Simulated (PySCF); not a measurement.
# C₃H₇NSSi: core binding energies at several levels of theory, part 4 of 4

PySCF 2.14.0. Atoms count from 0. Earlier steps stand in the parts before.

### Step 9. Core-electron binding energies: SCAN, X2C

What the job is given:

```
{"job": {"kind": "xps", "basis": "def2-TZVP"}, "charge": 0, "multiplicity": 1}
C      1.599839     0.792057     0.263227
N      0.241030     0.540564    -0.129974
Si    -0.944410    -0.785541    -0.143969
C     -1.891659     0.670762    -0.882854
C     -0.606113     1.470268    -0.668952
S     -0.317651     3.047137    -1.000471
H      1.800351     1.866967     0.136839
H      2.306182     0.221858    -0.361920
H      1.761027     0.513297     1.316196
H     -1.317325    -1.282020     1.212527
H     -0.573279    -1.941734    -1.010367
H     -2.738003     1.079389    -0.312460
H     -2.175546     0.619099    -1.943617
```

With the program's defaults for keys left out, this is: delta-SCF UKS SCAN, def2-TZVP on the ionised atom, pcseg-1 elsewhere, spin-free X2C.

The program printed:

```text
ground state, core basis on atom 0 (C), 144 functions
  cycle   1  E = -862.38091917  |g| = 4.74e-01
  cycle   2  E = -862.18021695  |g| = 8.71e-01
  cycle   3  E = -862.42212694  |g| = 3.07e-01
  cycle   4  E = -862.44970676  |g| = 8.09e-02
  cycle   5  E = -862.45127700  |g| = 3.17e-02
  cycle   6  E = -862.45151167  |g| = 1.11e-02
  cycle   7  E = -862.45153959  |g| = 4.30e-03
  cycle   8  E = -862.45154596  |g| = 9.15e-04
  cycle   9  E = -862.45154538  |g| = 2.35e-04
  E(ground) = -862.50837333 Eh
hole in C 1s of atom 0
  cycle   1  E = -851.17112330  |g| = 1.47e+00
  cycle   2  E = -848.94308870  |g| = 2.26e+00
  cycle   3  E = -851.01912810  |g| = 1.06e+00
  cycle   4  E = -851.61474698  |g| = 4.77e-01
  cycle   5  E = -851.70206461  |g| = 1.70e-01
  cycle   6  E = -851.70963699  |g| = 1.13e-01
  cycle   7  E = -851.71601963  |g| = 3.38e-02
  cycle   8  E = -851.71673454  |g| = 7.25e-03
  cycle   9  E = -851.71677577  |g| = 2.14e-03
  cycle  10  E = -851.71677981  |g| = 9.96e-04
  cycle  11  E = -851.71678062  |g| = 3.23e-04
  E(ion) = -851.77189623 Eh   <S^2> = 0.7677   hole on atom = 1.000   binding energy = 292.154 eV
ground state, core basis on atom 1 (N), 144 functions
  cycle   1  E = -862.46548780  |g| = 2.22e-02
  cycle   2  E = -862.46538966  |g| = 2.75e-02
  cycle   3  E = -862.46555364  |g| = 1.37e-02
  cycle   4  E = -862.46560785  |g| = 3.69e-03
  cycle   5  E = -862.46561089  |g| = 1.43e-03
  cycle   6  E = -862.46561133  |g| = 5.03e-04
  cycle   7  E = -862.46561340  |g| = 8.54e-05
  E(ground) = -862.52122687 Eh
hole in N 1s of atom 1
  cycle   1  E = -846.83881107  |g| = 1.83e+00
  cycle   2  E = -844.75054175  |g| = 2.61e+00
  cycle   3  E = -847.05612115  |g| = 8.82e-01
  cycle   4  E = -847.19167750  |g| = 7.83e-01
  cycle   5  E = -847.54888851  |g| = 1.19e-01
  cycle   6  E = -847.55389498  |g| = 4.79e-02
  cycle   7  E = -847.55507711  |g| = 1.51e-02
  cycle   8  E = -847.55520206  |g| = 2.81e-03
  cycle   9  E = -847.55520677  |g| = 1.42e-03
  cycle  10  E = -847.55520801  |g| = 5.89e-04
  cycle  11  E = -847.55520964  |g| = 3.02e-04
  E(ion) = -847.60959402 Eh   <S^2> = 0.7680   hole on atom = 1.000   binding energy = 405.766 eV
ground state, core basis on atom 2 (Si), 146 functions
  cycle   1  E = -862.48278780  |g| = 4.36e-02
  cycle   2  E = -862.48263979  |g| = 4.11e-02
  cycle   3  E = -862.48287109  |g| = 2.22e-02
  cycle   4  E = -862.48302450  |g| = 5.38e-03
  cycle   5  E = -862.48303026  |g| = 1.34e-03
  cycle   6  E = -862.48303054  |g| = 6.37e-04
  cycle   7  E = -862.48303084  |g| = 1.90e-04
  E(ground) = -862.49889977 Eh
hole in Si 1s of atom 2
  cycle   1  E = -793.50247291  |g| = 2.95e+00
  cycle   2  E = -791.14158470  |g| = 2.47e+00
  cycle   3  E = -788.56881541  |g| = 2.38e+00
  cycle   4  E = -794.26409661  |g| = 5.65e-01
  cycle   5  E = -794.25754100  |g| = 6.10e-01
  cycle   6  E = -794.43228092  |g| = 1.53e-01
  cycle   7  E = -794.44600252  |g| = 6.85e-02
  cycle   8  E = -794.44829375  |g| = 2.41e-02
  cycle   9  E = -794.44860726  |g| = 4.64e-03
  cycle  10  E = -794.44861922  |g| = 2.12e-03
  cycle  11  E = -794.44862040  |g| = 6.08e-04
  cycle  12  E = -794.44862259  |g| = 2.23e-04
  E(ion) = -794.47258186 Eh   <S^2> = 0.7527   hole on atom = 1.000   binding energy = 1851.090 eV
hole in Si 2p of atom 2
  cycle   1  E = -858.17721008  |g| = 1.19e+00
  cycle   2  E = -856.03193786  |g| = 1.86e+00
  cycle   3  E = -857.88029786  |g| = 9.01e-01
  cycle   4  E = -858.45487325  |g| = 3.03e-01
  cycle   5  E = -858.46662691  |g| = 2.76e-01
  cycle   6  E = -858.50428296  |g| = 3.59e-02
  cycle   7  E = -858.50477870  |g| = 2.04e-02
  cycle   8  E = -858.50496198  |g| = 8.30e-03
  cycle   9  E = -858.50500146  |g| = 2.23e-03
  cycle  10  E = -858.50500562  |g| = 7.08e-04
  cycle  11  E = -858.50500625  |g| = 2.49e-04
  E(ion) = -858.53318749 Eh   <S^2> = 0.7533   hole on atom = 1.003   binding energy = 107.913 eV
  2p3/2 = 107.668 eV   2p1/2 = 108.280 eV
ground state, core basis on atom 3 (C), 144 functions
  cycle   1  E = -862.45425042  |g| = 2.70e-02
  cycle   2  E = -862.45398652  |g| = 3.96e-02
  cycle   3  E = -862.45436870  |g| = 1.63e-02
  cycle   4  E = -862.45444511  |g| = 4.12e-03
  cycle   5  E = -862.45445049  |g| = 9.45e-04
  cycle   6  E = -862.45445167  |g| = 1.55e-04
  E(ground) = -862.51165442 Eh
hole in C 1s of atom 3
  cycle   1  E = -851.19527267  |g| = 1.48e+00
  cycle   2  E = -849.69243814  |g| = 2.12e+00
  cycle   3  E = -851.46154289  |g| = 6.93e-01
  cycle   4  E = -851.49897827  |g| = 6.65e-01
  cycle   5  E = -851.73917688  |g| = 2.12e-01
  cycle   6  E = -851.75608074  |g| = 1.14e-01
  cycle   7  E = -851.76255683  |g| = 1.18e-02
  cycle   8  E = -851.76261933  |g| = 6.75e-03
  cycle   9  E = -851.76265301  |g| = 2.21e-03
  cycle  10  E = -851.76265899  |g| = 9.59e-04
  cycle  11  E = -851.76266018  |g| = 4.68e-04
  E(ion) = -851.81856389 Eh   <S^2> = 0.7688   hole on atom = 1.000   binding energy = 290.974 eV
ground state, core basis on atom 4 (C), 144 functions
  cycle   1  E = -862.45672881  |g| = 1.83e-02
  cycle   2  E = -862.45665010  |g| = 2.38e-02
  cycle   3  E = -862.45679210  |g| = 8.69e-03
  cycle   4  E = -862.45680586  |g| = 4.81e-03
  cycle   5  E = -862.45680981  |g| = 8.01e-04
  cycle   6  E = -862.45681216  |g| = 4.07e-04
  E(ground) = -862.51345591 Eh
hole in C 1s of atom 4
  cycle   1  E = -851.11605410  |g| = 1.49e+00
  cycle   2  E = -849.19906202  |g| = 2.38e+00
  cycle   3  E = -851.35166845  |g| = 7.47e-01
  cycle   4  E = -851.20094046  |g| = 8.85e-01
  cycle   5  E = -851.69372635  |g| = 7.89e-02
  cycle   6  E = -851.69561803  |g| = 5.65e-02
  cycle   7  E = -851.69726185  |g| = 1.57e-02
  cycle   8  E = -851.69739987  |g| = 6.05e-03
  cycle   9  E = -851.69743957  |g| = 3.93e-03
  cycle  10  E = -851.69746168  |g| = 1.67e-03
  cycle  11  E = -851.69746494  |g| = 1.59e-03
  cycle  12  E = -851.69746818  |g| = 7.09e-04
  cycle  13  E = -851.69746860  |g| = 6.33e-04
  cycle  14  E = -851.69746992  |g| = 3.09e-04
  E(ion) = -851.75422669 Eh   <S^2> = 0.7956   hole on atom = 1.000   binding energy = 292.774 eV
ground state, core basis on atom 5 (S), 146 functions
  cycle   1  E = -862.46703905  |g| = 6.10e-02
  cycle   2  E = -862.46154430  |g| = 1.45e-01
  cycle   3  E = -862.46802529  |g| = 1.88e-02
  cycle   4  E = -862.46807584  |g| = 1.02e-02
  cycle   5  E = -862.46810062  |g| = 2.02e-03
  cycle   6  E = -862.46810120  |g| = 4.44e-04
  E(ground) = -862.51201178 Eh
hole in S 1s of atom 5
  cycle   1  E = -770.26010439  |g| = 3.45e+00
  cycle   2  E = -770.05951477  |g| = 1.96e+00
  cycle   3  E = -768.29065374  |g| = 1.97e+00
  cycle   4  E = -771.31872779  |g| = 2.45e-01
  cycle   5  E = -771.27864642  |g| = 3.88e-01
  cycle   6  E = -771.35209160  |g| = 5.70e-02
  cycle   7  E = -771.35343544  |g| = 2.51e-02
  cycle   8  E = -771.35375085  |g| = 5.88e-03
  cycle   9  E = -771.35376848  |g| = 1.49e-03
  cycle  10  E = -771.35376746  |g| = 6.05e-04
  cycle  11  E = -771.35376889  |g| = 1.97e-04
  E(ion) = -771.39221547 Eh   <S^2> = 0.7514   hole on atom = 1.000   binding energy = 2479.496 eV
hole in S 2p of atom 5
  cycle   1  E = -855.83066265  |g| = 1.46e+00
  cycle   2  E = -855.42940572  |g| = 1.37e+00
  cycle   3  E = -856.00531635  |g| = 6.89e-01
  cycle   4  E = -856.24725087  |g| = 2.42e-01
  cycle   5  E = -856.27038778  |g| = 9.43e-02
  cycle   6  E = -856.27542840  |g| = 2.28e-02
  cycle   7  E = -856.27565135  |g| = 8.91e-03
  cycle   8  E = -856.27569457  |g| = 3.77e-03
  cycle   9  E = -856.27570176  |g| = 1.56e-03
  cycle  10  E = -856.27570422  |g| = 4.70e-04
  E(ion) = -856.32830490 Eh   <S^2> = 0.7534   hole on atom = 1.001   binding energy = 168.267 eV
  2p3/2 = 168.018 eV   2p1/2 = 169.236 eV
```

It took 63 s on 1 thread of Arm Neoverse V1, shared host; peak memory 0.53 GiB.

The holes in one table. −ε is the ground-state orbital energy:

```csv
hole,stands for,environment,ΔSCF (eV; 2p as the shell's mean),−ε (eV),⟨S²⟩
C1s on C0,C0,methyl carbon bonded to N,292.15,274.6,0.768
N1s on N1,N1,thioamide-type nitrogen,405.77,387.0,0.768
Si1s on Si2,Si2,"silicon bonded to C, N, 2 H, in a 4-membered ring",1851.09,1795.3,0.753
Si2p on Si2,Si2,"silicon bonded to C, N, 2 H, in a 4-membered ring",107.87,97.2,0.753
C1s on C3,C3,sp3 CH2 bonded to Si,290.97,274.0,0.769
C1s on C4,C4,thiocarbonyl carbon,292.77,276.2,0.796
S1s on S5,S5,thione sulfur,2479.50,2414.8,0.751
S2p on S5,S5,thione sulfur,168.42,157.0,0.753
```

With the spin-orbit splitting: Si2 2p3/2 107.67, 2p1/2 108.28 eV; S5 2p3/2 168.02, 2p1/2 169.24 eV. The table gives each 2p level as the mean over the whole 2p shell (two parts 2p3/2, one part 2p1/2), which differs a little from the single hole in the log.

### Step 10. Core holes by ΔSCF: SCAN, non-relativistic

The job, as its differences from that of step 9:

```diff
@@ -1,2 +1,2 @@
-{"job": {"kind": "xps", "basis": "def2-TZVP"}, "charge": 0, "multiplicity": 1}
+{"job": {"kind": "xps", "x2c": false}, "charge": 0, "multiplicity": 1}
 C      1.599839     0.792057     0.263227
```

Level: delta-SCF UKS SCAN, pcX-2 on the ionised atom, pcseg-1 elsewhere, non-relativistic.

The program printed:

```text
ground state, core basis on atom 0 (C), 158 functions
  cycle   1  E = -860.78879843  |g| = 4.72e-01
  cycle   2  E = -860.61133061  |g| = 8.32e-01
  cycle   3  E = -860.82922051  |g| = 2.98e-01
  cycle   4  E = -860.85525873  |g| = 8.19e-02
  cycle   5  E = -860.85689013  |g| = 3.02e-02
  cycle   6  E = -860.85710479  |g| = 1.09e-02
  cycle   7  E = -860.85713348  |g| = 4.07e-03
  cycle   8  E = -860.85713570  |g| = 8.75e-04
  cycle   9  E = -860.85713738  |g| = 2.16e-04
  E(ground) = -860.91400516 Eh
hole in C 1s of atom 0
  cycle   1  E = -849.57840118  |g| = 1.50e+00
  cycle   2  E = -847.26223557  |g| = 2.42e+00
  cycle   3  E = -849.50211804  |g| = 1.02e+00
  cycle   4  E = -850.01578222  |g| = 5.15e-01
  cycle   5  E = -850.12049524  |g| = 1.94e-01
  cycle   6  E = -850.12930165  |g| = 1.35e-01
  cycle   7  E = -850.13877512  |g| = 3.27e-02
  cycle   8  E = -850.13941868  |g| = 9.29e-03
  cycle   9  E = -850.13948496  |g| = 2.08e-03
  cycle  10  E = -850.13948799  |g| = 1.10e-03
  cycle  11  E = -850.13948948  |g| = 3.63e-04
  E(ion) = -850.19497273 Eh   <S^2> = 0.7690   hole on atom = 1.000   binding energy = 291.680 eV
ground state, core basis on atom 1 (N), 158 functions
  cycle   1  E = -860.87201966  |g| = 4.89e-02
  cycle   2  E = -860.87196181  |g| = 2.61e-02
  cycle   3  E = -860.87196448  |g| = 2.46e-02
  cycle   4  E = -860.87210097  |g| = 1.07e-02
  cycle   5  E = -860.87213048  |g| = 2.59e-03
  cycle   6  E = -860.87213011  |g| = 5.42e-04
  cycle   7  E = -860.87213207  |g| = 1.02e-04
  E(ground) = -860.92782974 Eh
hole in N 1s of atom 1
  cycle   1  E = -845.25264928  |g| = 1.88e+00
  cycle   2  E = -843.12214272  |g| = 2.79e+00
  cycle   3  E = -845.53291754  |g| = 8.45e-01
  cycle   4  E = -845.56618067  |g| = 8.43e-01
  cycle   5  E = -845.98487833  |g| = 1.07e-01
  cycle   6  E = -845.98847835  |g| = 4.93e-02
  cycle   7  E = -845.98971215  |g| = 1.47e-02
  cycle   8  E = -845.98982829  |g| = 2.94e-03
  cycle   9  E = -845.98983425  |g| = 1.32e-03
  cycle  10  E = -845.98983562  |g| = 5.42e-04
  cycle  11  E = -845.98983577  |g| = 2.56e-04
  E(ion) = -846.04425666 Eh   <S^2> = 0.7688   hole on atom = 1.000   binding energy = 405.003 eV
ground state, core basis on atom 2 (Si), 169 functions
  cycle   1  E = -860.89908084  |g| = 2.78e-02
  cycle   2  E = -860.89904004  |g| = 2.29e-02
  cycle   3  E = -860.89911963  |g| = 1.41e-02
  cycle   4  E = -860.89915909  |g| = 8.40e-03
  cycle   5  E = -860.89918040  |g| = 1.89e-03
  cycle   6  E = -860.89917985  |g| = 5.14e-04
  cycle   7  E = -860.89918150  |g| = 1.30e-04
  E(ground) = -860.91601200 Eh
hole in Si 1s of atom 2
  cycle   1  E = -792.10583078  |g| = 4.32e+00
  cycle   2  E = -789.78425691  |g| = 2.80e+00
  cycle   3  E = -784.59300276  |g| = 2.96e+00
  cycle   4  E = -792.88890776  |g| = 6.65e-01
  cycle   5  E = -792.69419078  |g| = 9.38e-01
  cycle   6  E = -793.13531776  |g| = 2.23e-01
  cycle   7  E = -793.16241719  |g| = 9.22e-02
  cycle   8  E = -793.16538860  |g| = 4.62e-02
  cycle   9  E = -793.16669574  |g| = 8.84e-03
  cycle  10  E = -793.16673220  |g| = 4.26e-03
  cycle  11  E = -793.16674451  |g| = 9.55e-04
  cycle  12  E = -793.16674671  |g| = 3.19e-04
  E(ion) = -793.19056965 Eh   <S^2> = 0.7530   hole on atom = 1.000   binding energy = 1842.903 eV
hole in Si 2p of atom 2
  cycle   1  E = -856.59675415  |g| = 1.23e+00
  cycle   2  E = -854.48280903  |g| = 1.91e+00
  cycle   3  E = -856.29336357  |g| = 9.16e-01
  cycle   4  E = -856.88129801  |g| = 3.03e-01
  cycle   5  E = -856.89153320  |g| = 2.78e-01
  cycle   6  E = -856.92937376  |g| = 3.43e-02
  cycle   7  E = -856.92979239  |g| = 2.10e-02
  cycle   8  E = -856.92997705  |g| = 9.27e-03
  cycle   9  E = -856.93002495  |g| = 2.52e-03
  cycle  10  E = -856.93002961  |g| = 7.69e-04
  cycle  11  E = -856.93002904  |g| = 2.76e-04
  E(ion) = -856.95829854 Eh   <S^2> = 0.7537   hole on atom = 1.003   binding energy = 107.695 eV
  2p3/2 = 107.447 eV   2p1/2 = 108.065 eV
ground state, core basis on atom 3 (C), 158 functions
  cycle   1  E = -860.85945810  |g| = 4.60e-02
  cycle   2  E = -860.85925076  |g| = 3.75e-02
  cycle   3  E = -860.85937355  |g| = 3.07e-02
  cycle   4  E = -860.85961019  |g| = 1.36e-02
  cycle   5  E = -860.85966250  |g| = 1.86e-03
  cycle   6  E = -860.85966427  |g| = 3.37e-04
  E(ground) = -860.91693409 Eh
hole in C 1s of atom 3
  cycle   1  E = -849.60346604  |g| = 1.51e+00
  cycle   2  E = -848.04916799  |g| = 2.27e+00
  cycle   3  E = -849.91665143  |g| = 6.58e-01
  cycle   4  E = -849.87505946  |g| = 7.18e-01
  cycle   5  E = -850.16541973  |g| = 2.05e-01
  cycle   6  E = -850.18026504  |g| = 1.15e-01
  cycle   7  E = -850.18678720  |g| = 1.13e-02
  cycle   8  E = -850.18684186  |g| = 6.71e-03
  cycle   9  E = -850.18687375  |g| = 2.25e-03
  cycle  10  E = -850.18687811  |g| = 9.56e-04
  cycle  11  E = -850.18687827  |g| = 4.56e-04
  E(ion) = -850.24313397 Eh   <S^2> = 0.7704   hole on atom = 1.000   binding energy = 290.449 eV
ground state, core basis on atom 4 (C), 158 functions
  cycle   1  E = -860.86140450  |g| = 4.04e-02
  cycle   2  E = -860.86136514  |g| = 1.96e-02
  cycle   3  E = -860.86135113  |g| = 2.08e-02
  cycle   4  E = -860.86144591  |g| = 8.37e-03
  cycle   5  E = -860.86146369  |g| = 9.19e-04
  cycle   6  E = -860.86146567  |g| = 4.29e-04
  E(ground) = -860.91832694 Eh
hole in C 1s of atom 4
  cycle   1  E = -849.52193561  |g| = 1.52e+00
  cycle   2  E = -847.52995008  |g| = 2.55e+00
  cycle   3  E = -849.80423331  |g| = 7.07e-01
  cycle   4  E = -849.54053302  |g| = 9.61e-01
  cycle   5  E = -850.11586071  |g| = 8.01e-02
  cycle   6  E = -850.11895960  |g| = 4.35e-02
  cycle   7  E = -850.11988961  |g| = 1.67e-02
  cycle   8  E = -850.12005596  |g| = 6.22e-03
  cycle   9  E = -850.12008787  |g| = 4.61e-03
  cycle  10  E = -850.12011719  |g| = 1.83e-03
  cycle  11  E = -850.12012314  |g| = 2.17e-03
  cycle  12  E = -850.12013064  |g| = 1.30e-03
  cycle  13  E = -850.12013459  |g| = 1.05e-03
  cycle  14  E = -850.12013880  |g| = 3.93e-04
  E(ion) = -850.17745680 Eh   <S^2> = 0.8056   hole on atom = 1.000   binding energy = 292.274 eV
ground state, core basis on atom 5 (S), 169 functions
  cycle   1  E = -860.88539238  |g| = 5.94e-02
  cycle   2  E = -860.88153152  |g| = 1.26e-01
  cycle   3  E = -860.88595948  |g| = 2.35e-02
  cycle   4  E = -860.88608978  |g| = 9.39e-03
  cycle   5  E = -860.88610758  |g| = 2.84e-03
  cycle   6  E = -860.88611273  |g| = 7.94e-04
  cycle   7  E = -860.88610847  |g| = 9.92e-05
  E(ground) = -860.93036481 Eh
hole in S 1s of atom 5
  cycle   1  E = -768.99229587  |g| = 5.04e+00
  cycle   2  E = -768.88313074  |g| = 2.33e+00
  cycle   3  E = -766.22890292  |g| = 2.10e+00
  cycle   4  E = -770.03493875  |g| = 5.32e-01
  cycle   5  E = -770.14661810  |g| = 3.47e-01
  cycle   6  E = -770.20584405  |g| = 1.13e-01
  cycle   7  E = -770.21157515  |g| = 4.11e-02
  cycle   8  E = -770.21220452  |g| = 2.22e-02
  cycle   9  E = -770.21241354  |g| = 6.16e-03
  cycle  10  E = -770.21243299  |g| = 1.43e-03
  cycle  11  E = -770.21243369  |g| = 5.87e-04
  cycle  12  E = -770.21243162  |g| = 1.55e-04
  E(ion) = -770.24828671 Eh   <S^2> = 0.7515   hole on atom = 1.000   binding energy = 2467.585 eV
hole in S 2p of atom 5
  cycle   1  E = -854.25758851  |g| = 1.52e+00
  cycle   2  E = -853.88383047  |g| = 1.45e+00
  cycle   3  E = -854.46632479  |g| = 6.64e-01
  cycle   4  E = -854.68086913  |g| = 2.52e-01
  cycle   5  E = -854.70555829  |g| = 9.58e-02
  cycle   6  E = -854.71052874  |g| = 2.50e-02
  cycle   7  E = -854.71079359  |g| = 1.06e-02
  cycle   8  E = -854.71085757  |g| = 2.70e-03
  cycle   9  E = -854.71085980  |g| = 1.68e-03
  cycle  10  E = -854.71086108  |g| = 6.94e-04
  cycle  11  E = -854.71086279  |g| = 2.08e-04
  E(ion) = -854.76307041 Eh   <S^2> = 0.7534   hole on atom = 1.001   binding energy = 167.821 eV
  2p3/2 = 167.565 eV   2p1/2 = 168.788 eV
```

Run time: 65 s. Hardware: 1 thread of Arm Neoverse V1, shared host; peak memory 0.68 GiB.

The holes in one table. −ε is the ground-state orbital energy:

| hole | stands for | environment | ΔSCF (eV; 2p as the shell's mean) | −ε (eV) | ⟨S²⟩ |
| --- | --- | --- | --- | --- | --- |
| C1s on C0 | C0 | methyl carbon bonded to N | 291.68 | 274.6 | 0.769 |
| N1s on N1 | N1 | thioamide-type nitrogen | 405.00 | 386.9 | 0.769 |
| Si1s on Si2 | Si2 | silicon bonded to C, N, 2 H, in a 4-membered ring | 1842.90 | 1790.2 | 0.753 |
| Si2p on Si2 | Si2 | silicon bonded to C, N, 2 H, in a 4-membered ring | 107.65 | 97.1 | 0.754 |
| C1s on C3 | C3 | sp3 CH2 bonded to Si | 290.45 | 274.0 | 0.770 |
| C1s on C4 | C4 | thiocarbonyl carbon | 292.27 | 276.2 | 0.806 |
| S1s on S5 | S5 | thione sulfur | 2467.59 | 2406.2 | 0.751 |
| S2p on S5 | S5 | thione sulfur | 167.97 | 156.8 | 0.753 |

With the spin-orbit splitting: Si2 2p3/2 107.45, 2p1/2 108.07 eV; S5 2p3/2 167.56, 2p1/2 168.79 eV. The table gives each 2p level as the mean over the whole 2p shell (two parts 2p3/2, one part 2p1/2), which differs a little from the single hole in the log.

### Step 11. Results

The summary covers parts 1 to 4.

| quantity | value |
| --- | --- |
| point group | C1 |
| rotational constants (main isotopes) | 3.89, 1.87, 1.30 GHz |
| C1s binding energies, SCAN/pcX-2 | C4 292.37, C0 291.78, C3 290.55 eV |
| N1s binding energies, SCAN/pcX-2 | N1 405.21 eV |
| Si1s binding energies, SCAN/pcX-2 | Si2 1847.25 eV |
| Si2p binding energies, SCAN/pcX-2 | Si2 107.61 eV |
| S1s binding energies, SCAN/pcX-2 | S5 2475.31 eV |
| S2p binding energies, SCAN/pcX-2 | S5 167.94 eV |
| C1s binding energies, B3LYP/pcX-2 | C4 292.43, C0 291.85, C3 290.60 eV |
| N1s binding energies, B3LYP/pcX-2 | N1 405.05 eV |
| Si1s binding energies, B3LYP/pcX-2 | Si2 1845.97 eV |
| Si2p binding energies, B3LYP/pcX-2 | Si2 107.65 eV |
| S1s binding energies, B3LYP/pcX-2 | S5 2473.19 eV |
| S2p binding energies, B3LYP/pcX-2 | S5 167.64 eV |
| C1s binding energies, PBE0/pcX-2 (standing for 2 of 3 atoms) | C0 291.29, C3 290.13 eV |
| N1s binding energies, PBE0/pcX-2 | N1 404.70 eV |
| Si1s binding energies, PBE0/pcX-2 | Si2 1845.14 eV |
| Si2p binding energies, PBE0/pcX-2 | Si2 107.33 eV |
| S1s binding energies, PBE0/pcX-2 | S5 2472.55 eV |
| S2p binding energies, PBE0/pcX-2 | S5 167.44 eV |
| C1s binding energies, PBE/pcX-2 | C4 291.39, C0 290.87, C3 289.70 eV |
| N1s binding energies, PBE/pcX-2 | N1 404.37 eV |
| Si1s binding energies, PBE/pcX-2 | Si2 1843.87 eV |
| Si2p binding energies, PBE/pcX-2 | Si2 106.88 eV |
| S1s binding energies, PBE/pcX-2 | S5 2471.24 eV |
| S2p binding energies, PBE/pcX-2 | S5 167.10 eV |
| C1s binding energies, HF/pcX-2 (standing for 2 of 3 atoms) | C0 291.75, C3 290.51 eV |
| N1s binding energies, HF/pcX-2 | N1 404.68 eV |
| Si1s binding energies, HF/pcX-2 | Si2 1848.42 eV |
| Si2p binding energies, HF/pcX-2 | Si2 107.32 eV |
| S1s binding energies, HF/pcX-2 | S5 2476.02 eV |
| S2p binding energies, HF/pcX-2 | S5 167.19 eV |
| C1s binding energies, SCAN/pcX-1 | C4 292.35, C0 291.78, C3 290.54 eV |
| N1s binding energies, SCAN/pcX-1 | N1 405.25 eV |
| Si1s binding energies, SCAN/pcX-1 | Si2 1847.36 eV |
| Si2p binding energies, SCAN/pcX-1 | Si2 107.83 eV |
| S1s binding energies, SCAN/pcX-1 | S5 2475.33 eV |
| S2p binding energies, SCAN/pcX-1 | S5 168.07 eV |
| C1s binding energies, SCAN/def2-TZVP | C4 292.77, C0 292.15, C3 290.97 eV |
| N1s binding energies, SCAN/def2-TZVP | N1 405.77 eV |
| Si1s binding energies, SCAN/def2-TZVP | Si2 1851.09 eV |
| Si2p binding energies, SCAN/def2-TZVP | Si2 107.87 eV |
| S1s binding energies, SCAN/def2-TZVP | S5 2479.50 eV |
| S2p binding energies, SCAN/def2-TZVP | S5 168.42 eV |
| C1s binding energies, SCAN/pcX-2, non-relativistic | C4 292.27, C0 291.68, C3 290.45 eV |
| N1s binding energies, SCAN/pcX-2, non-relativistic | N1 405.00 eV |
| Si1s binding energies, SCAN/pcX-2, non-relativistic | Si2 1842.90 eV |
| Si2p binding energies, SCAN/pcX-2, non-relativistic | Si2 107.65 eV |
| S1s binding energies, SCAN/pcX-2, non-relativistic | S5 2467.59 eV |
| S2p binding energies, SCAN/pcX-2, non-relativistic | S5 167.97 eV |

**Reading.** Single values in the summary come from the first sound run of each kind (SCAN/pcX-2), which need not be the best level. The start of the PBE0/def2-SVP relaxation was shaken at random by about 0.01 Å, so part of the energy gained, and of the first lengths quoted, undoes that. The optimisation took 7 steps and gained 0.156 eV; among the close pairs (by a distance rule), C3–C4 changed most, from 1.475 to 1.529 Å. No frequency check was run at this level, so the end point may be a saddle. At B3LYP/pcX-2: C4 (thiocarbonyl carbon) binds its C1s electron 1.83 eV more tightly than C3 (sp3 CH2 bonded to Si). At PBE/pcX-2: C4 (thiocarbonyl carbon) binds its C1s electron 1.68 eV more tightly than C3 (sp3 CH2 bonded to Si). At HF/pcX-2: C0 (methyl carbon bonded to N) binds its C1s electron 1.24 eV more tightly than C3 (sp3 CH2 bonded to Si). Only 2 of the 3 C atoms are covered by sound results. At SCAN/pcX-1: C4 (thiocarbonyl carbon) binds its C1s electron 1.81 eV more tightly than C3 (sp3 CH2 bonded to Si). At SCAN/def2-TZVP: The C1s levels kept as sound span 1.80 eV, from C3 (sp3 CH2 bonded to Si) up to C4 (thiocarbonyl carbon). At SCAN/pcX-2, non-relativistic: The C1s levels kept as sound span 1.83 eV, from C3 (sp3 CH2 bonded to Si) up to C4 (thiocarbonyl carbon).
